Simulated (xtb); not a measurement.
# C4H7NO (SMILES O=CNC1CC1): GFN1-xTB

Aim: the electronic atomisation energy of C4H7NO at GFN1-xTB, from 5 runs. 

Program for the calculation: xtb 6.7.1.

14 further runs of the same task are left out: 14 set aside as unsound or not needed.

**1. The structure to begin with**

C4H7NO: 13 atoms, total charge 0, spin state singlet. SMILES: `O=CNC1CC1`. Geometry: relaxed at GFN2-xTB. This is one conformer, not always the lowest.

Bond lengths: O1–C2 1.205 Å, C2–N3 1.346 Å, N3–C4 1.428 Å, C4–C5 1.498 Å, C4–C6 1.498 Å, C5–C6 1.503 Å, C2–H7 1.107 Å, N3–H8 1.008 Å, C4–H9 1.082 Å, C5–H10 1.080 Å, C5–H11 1.078 Å, C6–H12 1.078 Å, C6–H13 1.080 Å. Some angles: O1–C2–N3 125.6°, C2–N3–C4 122.6°, N3–C4–C5 119.7°, N3–C4–C6 119.7°, C5–C4–C6 60.2°, C4–C5–C6 59.9°, C4–C6–C5 59.9°, O1–C2–H7 122.8°, N3–C2–H7 111.6°, C2–N3–H8 120.2°.

**2. Energy and gradient at GFN1-xTB**

Input file struc.tmol:

```
$coord
     -1.816291367423     -4.972568632557      0.399582589052  o
      0.320346372647     -4.204149298500      0.219794045555  c
      1.002915448861     -1.761111364584      0.031785193416  n
     -0.792229883227      0.253771321276      0.033656022280  c
     -0.321045571313      2.552642049144     -1.548800634482  c
     -0.140992466158      2.710112927110      1.280856367271  c
      1.982379396516     -5.473591719979      0.188764742589  h
      2.842337064050     -1.287394819663     -0.111871786578  h
     -2.690686542548     -0.486283223650      0.195775626511  h
      1.411436442483      2.640363135850     -2.623109936332  h
     -1.907565139242      3.429852916196     -2.479509648121  h
     -1.603357027700      3.695435025751      2.301988775974  h
      1.712734375793      2.902902786344      2.111088642864  h
$end
```

Launch:

```bash
$ xtb struc.tmol --gfn1 --grad -c 0 > run.log
```

What it wrote:

```text
* xtb version 6.7.1
[...]
          :  # basis functions                  38          :
[...]
          :  # electrons                        34          :
[...]
          :  Hamiltonian                  GFN1-xTB          :
[...]
          :  net charge                          0          :
          :  unpaired electrons                  0          :
[...]
   *** convergence criteria satisfied after 10 iterations ***
[...]
         ::                     SUMMARY                     ::
         :::::::::::::::::::::::::::::::::::::::::::::::::::::
         :: total energy             -20.099915699501 Eh    ::
         :: gradient norm              0.018630771837 Eh/a0 ::
         :: HOMO-LUMO gap              5.079091911368 eV    ::
         ::.................................................::
         :: SCC energy               -20.340857948241 Eh    ::
         :: -> electrostatic           0.068763988602 Eh    ::
         :: repulsion energy           0.245098952292 Eh    ::
         :: dispersion energy         -0.004156703553 Eh    ::
         :: halogen bond corr.         0.000000000000 Eh    ::
         :: add. restraining           0.000000000000 Eh    ::
         :: total charge               0.000000000000 e     ::
         :::::::::::::::::::::::::::::::::::::::::::::::::::::
[...]
        17        2.0000           -0.4272697             -11.6266 (HOMO)
        18                         -0.2406166              -6.5475 (LUMO)
[...]
     #   Z sym  total        # sym  WBO       # sym  WBO       # sym  WBO
 ---------------------------------------------------------------------------
     1   8 o    1.941 --     2 c    1.672     3 n    0.177
     2   6 c    3.904 --     1 o    1.672     3 n    1.242     7 h    0.939
     3   7 n    3.344 --     2 c    1.242     4 c    0.965     8 h    0.921
                             1 o    0.177
     4   6 c    3.911 --     9 h    0.970     5 c    0.970     6 c    0.969
                             3 n    0.965
     5   6 c    3.948 --    10 h    0.982    11 h    0.981     6 c    0.976
                             4 c    0.970
     6   6 c    3.948 --    13 h    0.982    12 h    0.981     5 c    0.976
                             4 c    0.969
     7   1 h    1.007 --     2 c    0.939
     8   1 h    0.958 --     3 n    0.921
     9   1 h    1.009 --     4 c    0.970
[...]
          | TOTAL ENERGY              -20.099915699501 Eh   |
          | GRADIENT NORM               0.018630771837 Eh/α |
          | HOMO-LUMO GAP               5.079091911368 eV   |
           -------------------------------------------------
[...]
```

Standard error:

```text
normal termination of xtb
```

Run time: 0.034 s. Hardware: 1 thread of Intel Xeon 6975P-C (Granite Rapids), shared host.

**3. The C atom: the energy at GFN1-xTB**

Input file mol.xyz:

```xyz
1
start
C      0.000000     0.000000     0.000000
```

Run the same way, it converges to -1.73932 Eh (log not shown).

**4. The H atom: a single-point energy at GFN1-xTB**

Input file coord:

```
$coord angs
     0.0000000     0.0000000     0.0000000  H
$end
```

Run the same way, it converges to -0.40143 Eh (log not shown).

**5. The N atom: the energy at GFN1-xTB**

Input file struc.tmol:

```
$coord
      0.000000000000      0.000000000000      0.000000000000  n
$end
```

Run the same way, it converges to -2.89526 Eh (log not shown).

**6. The O atom: a single-point energy at GFN1-xTB**

Input file xcontrol:

```
$chrg 0
$spin 2
$end
```

Input file geom.xyz:

```xyz
1

O      0.00000     0.00000     0.00000
```

Run the same way, it converges to -4.35084 Eh (log not shown).

**7. Summary of results**

At GFN1-xTB:

| quantity | value |
| --- | --- |
| molecule: total energy | -20.09992 Eh |
| molecule: dipole moment | 5.23 D |
| molecule: HOMO energy | -11.63 eV |
| molecule: LUMO energy | -6.55 eV |
| molecule: HOMO–LUMO gap | 5.08 eV |
| molecule: dispersion energy | -10.91 kJ/mol |
| molecule: largest force on an atom | 0.492 eV/Å |
| C atom: total energy | -1.73932 Eh |
| C atom: dipole moment | 0.00 D |
| C atom: HOMO energy (partly filled) | -10.05 eV |
| C atom: LUMO energy | -10.05 eV |
| H atom: total energy | -0.40143 Eh |
| H atom: dipole moment | 0.00 D |
| H atom: HOMO energy (partly filled) | -10.92 eV |
| N atom: total energy | -2.89526 Eh |
| N atom: dipole moment | 0.00 D |
| N atom: HOMO energy (partly filled) | -12.89 eV |
| O atom: total energy | -4.35084 Eh |
| O atom: dipole moment | 0.00 D |
| O atom: HOMO energy (partly filled) | -17.89 eV |
| electronic atomisation energy | 83.989 eV |

The method runs without spin polarisation, so open shells lack the exchange term that lowers high spin: such energies come out too high. The largest force (molecule) is 0.49 eV/Å: the shape isn't a stationary point for this species at this level. Taking the molecule apart into free atoms costs 83.99 eV (8104 kJ/mol), before zero-point energy and without spin-orbit coupling. Tight-binding and semi-empirical models aren't fitted to free atoms, so this value can be far from the true one.
